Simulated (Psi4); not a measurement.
# C2HF2Ge (SMILES C#[C][Ge]([F])[F]) at UMP3/6-31G(d) (spherical functions)

What is the vertical ionisation energy of C2HF2Ge at UMP3/6-31G* (spherical functions)? 

The results are computed with Psi4 1.11.

2 further runs of the same task are left out: 2 set aside as unsound or not needed. Runs told in other sessions of the task aren't counted.

## 1. The molecule

C2HF2Ge has 6 atoms, charge 0, and is taken as a doublet. As SMILES, `C#[C][Ge]([F])[F]`. The shape is that of a PBE0-D4/def2-TZVP optimisation.

Bond lengths: C1–C2 1.206 Å, C2–Ge3 1.892 Å, Ge3–F4 1.728 Å, Ge3–F5 1.728 Å, C1–H6 1.067 Å. Angles: C1–C2–Ge3 171.1°, C2–Ge3–F4 108.5°, C2–Ge3–F5 108.5°, F4–Ge3–F5 104.7°, C2–C1–H6 178.2°.

## 2. The energy at UMP3/6-31G(d) (spherical functions)

Input file c2hf2ge.in:

```
memory 2200 MB

molecule {
  0 2
  C     -0.190100     0.518400     1.692900
  C     -0.131400     0.204200     0.530300
  Ge    -0.289600    -0.139700    -1.323100
  F     -0.276600    -1.850600    -1.565100
  F      1.142900     0.424100    -2.108200
  H     -0.213200     0.779700     2.727000
  symmetry c1
}

set basis 6-31G*
set reference uhf
set puream true
set e_convergence 1e-09
set d_convergence 1e-08
set scf_type pk
set num_frozen_docc 13
set maxiter 100
set mp_type conv

e = energy("mp3")
print_variables()
```

On the command line:

```console
$ psi4 c2hf2ge.in c2hf2ge.out -n 1
```

c2hf2ge.out:

```text
[...]
  Running in c1 symmetry.
[...]
  Nuclear repulsion =  338.439495053189944
[...]
  Multiplicity = 2
[...]
  Nalpha       = 32
  Nbeta        = 31
[...]
    Number of basis functions: 90
[...]
   @UHF iter   1: -2349.31065825563383   -4.17101e+00   2.55078e-02 DIIS/ADIIS
[...]
   @UHF iter  23: -2350.24752733999321   -5.91172e-12   7.73003e-09 DIIS
[...]
   @S^2 Observed:                7.622687295E-01
[...]
    Orbital Energies [Eh]
    ---------------------
    Alpha Occupied:
       1A   -405.333535     2A    -52.264087     3A    -46.355702
       4A    -46.353766     5A    -46.353370     6A    -26.279128
       7A    -26.279096     8A    -11.277482     9A    -11.253526
      10A     -7.297264    11A     -5.273951    12A     -5.269298
      13A     -5.268287    14A     -1.739304    15A     -1.730694
      16A     -1.722929    17A     -1.720058    18A     -1.719643
      19A     -1.561287    20A     -1.538340    21A     -1.052776
      22A     -0.815033    23A     -0.748805    24A     -0.674429
      25A     -0.672275    26A     -0.657432    27A     -0.633870
      28A     -0.614838    29A     -0.604506    30A     -0.449539
      31A     -0.432465    32A     -0.394336
[...]
  @UHF Final Energy: -2350.24752733999321
   => Energetics <=
    Nuclear Repulsion Energy =            338.4394950531899440
    One-Electron Energy =               -3949.3389822131061919
    Two-Electron Energy =                1260.6519598199229222
    Total Energy =                      -2350.2475273399932121
  UHF NO Occupations:
  HONO-2 :   30  A 1.9992180
  HONO-1 :   31  A 1.9954912
  HONO-0 :   32  A 1.0000000
  LUNO+0 :   33  A 0.0045088
  LUNO+1 :   34  A 0.0007820
[...]
 Multipole Moments:
 ------------------------------------------------------------------------------------
     Multipole            Electronic (a.u.)      Nuclear  (a.u.)        Total (a.u.)
 ------------------------------------------------------------------------------------
 L = 1.  Multiply by 2.5417464519 to convert [e a0] to [Debye]
 Dipole X            :         -1.8359159            1.0174442           -0.8184717
 Dipole Y            :         -0.5590315            1.2773611            0.7183296
 Dipole Z            :         -7.1370990            8.0078096            0.8707106
 Magnitude           :                                                    1.3942849
[...]
	SCS-MP2 Total Energy (a.u.)        : -2351.02453517348977
	SOS-MP2 Total Energy (a.u.)        : -2351.00254179068224
[...]
	SOS-PI-MP2 Total Energy (a.u.)     : -2351.06061982535039
[...]
	MP2 Total Energy (a.u.)            : -2351.06852193910572
[...]
	SCS-MP3 Total Energy (a.u.)        : -2351.01934481992248
[...]
	MP3 Total Energy (a.u.)            : -2351.04776052483749
[...]
```

Run time: 20 s. Hardware: 1 thread of Intel Xeon Platinum 8259CL at 2.50GHz (Skylake/Cascade Lake), shared host; peak memory 0.57 GiB.

## 3. The singlet cation

Input file run.py:

```python
import numpy as np
from ase.calculators.psi4 import Psi4
from ase import Atoms

atoms = Atoms(['C', 'C', 'Ge', 'F', 'F', 'H'], positions=[
    [-0.190100, 0.518400, 1.692900],
    [-0.131400, 0.204200, 0.530300],
    [-0.289600, -0.139700, -1.323100],
    [-0.276600, -1.850600, -1.565100],
    [1.142900, 0.424100, -2.108200],
    [-0.213200, 0.779700, 2.727000],
])
calc = Psi4(atoms=atoms, method='mp3', basis='6-31G*', memory='2200MB', num_threads=1, charge=1, multiplicity=1, label='calc', reference='rhf')
calc.psi4.set_options({'puream': True, 'e_convergence': 1e-09, 'd_convergence': 1e-08, 'scf_type': 'pk', 'num_frozen_docc': 13, 'mp_type': 'conv'})
atoms.calc = calc

print(f'energy: {atoms.get_potential_energy():.6f} eV')
```

On the command line:

```console
$ python run.py
```

calc.dat:

```text
[...]
  Running in c1 symmetry.
[...]
  Nuclear repulsion =  338.439495053189944
[...]
  Multiplicity = 1
[...]
  Nalpha       = 31
  Nbeta        = 31
[...]
    Number of basis functions: 90
[...]
   @RHF iter   1: -2349.04736907978031   -3.90772e+00   2.50316e-02 DIIS/ADIIS
[...]
   @RHF iter  14: -2349.88367562877056   -1.95541e-11   7.35825e-09 DIIS
[...]
    Orbital Energies [Eh]
    ---------------------
    Doubly Occupied:
       1A   -405.651132     2A    -52.578943     3A    -46.671955
       4A    -46.669192     5A    -46.668571     6A    -26.535254
       7A    -26.535221     8A    -11.519024     9A    -11.489648
      10A     -7.607742    11A     -5.586433    12A     -5.580599
      13A     -5.579281    14A     -2.045766    15A     -2.042040
      16A     -2.036216    17A     -2.032794    18A     -2.029790
      19A     -1.799955    20A     -1.778125    21A     -1.274467
      22A     -1.035135    23A     -0.959458    24A     -0.902987
      25A     -0.897015    26A     -0.883714    27A     -0.860193
      28A     -0.852942    29A     -0.830763    30A     -0.652077
      31A     -0.647369
[...]
  @RHF Final Energy: -2349.88367562877056
   => Energetics <=
    Nuclear Repulsion Energy =            338.4394950531899440
    One-Electron Energy =               -3932.1787340640821640
    Two-Electron Energy =                1243.8555633821215451
    Total Energy =                      -2349.8836756287705612
[...]
 Multipole Moments:
 ------------------------------------------------------------------------------------
     Multipole            Electronic (a.u.)      Nuclear  (a.u.)        Total (a.u.)
 ------------------------------------------------------------------------------------
 L = 1.  Multiply by 2.5417464519 to convert [e a0] to [Debye]
 Dipole X            :         -2.5578156            1.0174442           -1.5403715
 Dipole Y            :         -0.0123917            1.2773611            1.2649693
 Dipole Z            :         -6.7344644            8.0078096            1.2733452
 Magnitude           :                                                    2.3652272
[...]
	SCS-MP2 Total Energy (a.u.)        : -2350.67820780951388
	SOS-MP2 Total Energy (a.u.)        : -2350.65661093521521
[...]
	SOS-PI-MP2 Total Energy (a.u.)     : -2350.71606749724970
[...]
	MP2 Total Energy (a.u.)            : -2350.72140155811121
[...]
	SCS-MP3 Total Energy (a.u.)        : -2350.67118595558532
[...]
	MP3 Total Energy (a.u.)            : -2350.69331414239605
[...]
```

On the terminal:

```text
energy: -63965.623196 eV
```

Wall time 12 s (1 thread of Intel Xeon Platinum 8259CL at 2.50GHz (Skylake/Cascade Lake), shared host); peak memory 0.56 GiB.

## 4. Outcome

At UMP3/6-31G* (spherical functions), 13 core orbitals frozen:

| quantity | value |
| --- | --- |
| doublet C2HF2Ge: total energy | -2351.04776 Eh |
| doublet C2HF2Ge: HOMO energy (Hartree–Fock orbitals) (highest over α and β) | -10.73 eV |
| doublet C2HF2Ge: LUMO energy (Hartree–Fock orbitals) (lowest over α and β) | 0.05 eV |
| doublet C2HF2Ge: correlation energy (13 core orbitals frozen) | -800.2 mEh |
| doublet C2HF2Ge: ⟨S²⟩ of the reference determinant | 0.762 |
| singlet cation: total energy | -2350.69331 Eh |
| singlet cation: HOMO energy (Hartree–Fock orbitals) | -17.62 eV |
| singlet cation: LUMO energy (Hartree–Fock orbitals) | -8.87 eV |
| singlet cation: HOMO–LUMO gap (Hartree–Fock orbitals) | 8.74 eV |
| singlet cation: correlation energy (13 core orbitals frozen) | -809.6 mEh |
| vertical ionisation energy (to the singlet cation) | 9.645 eV |

In words: Removing an electron at fixed nuclei costs 9.64 eV (931 kJ/mol). Only the singlet of the ionised species was computed; a triplet could lie lower.
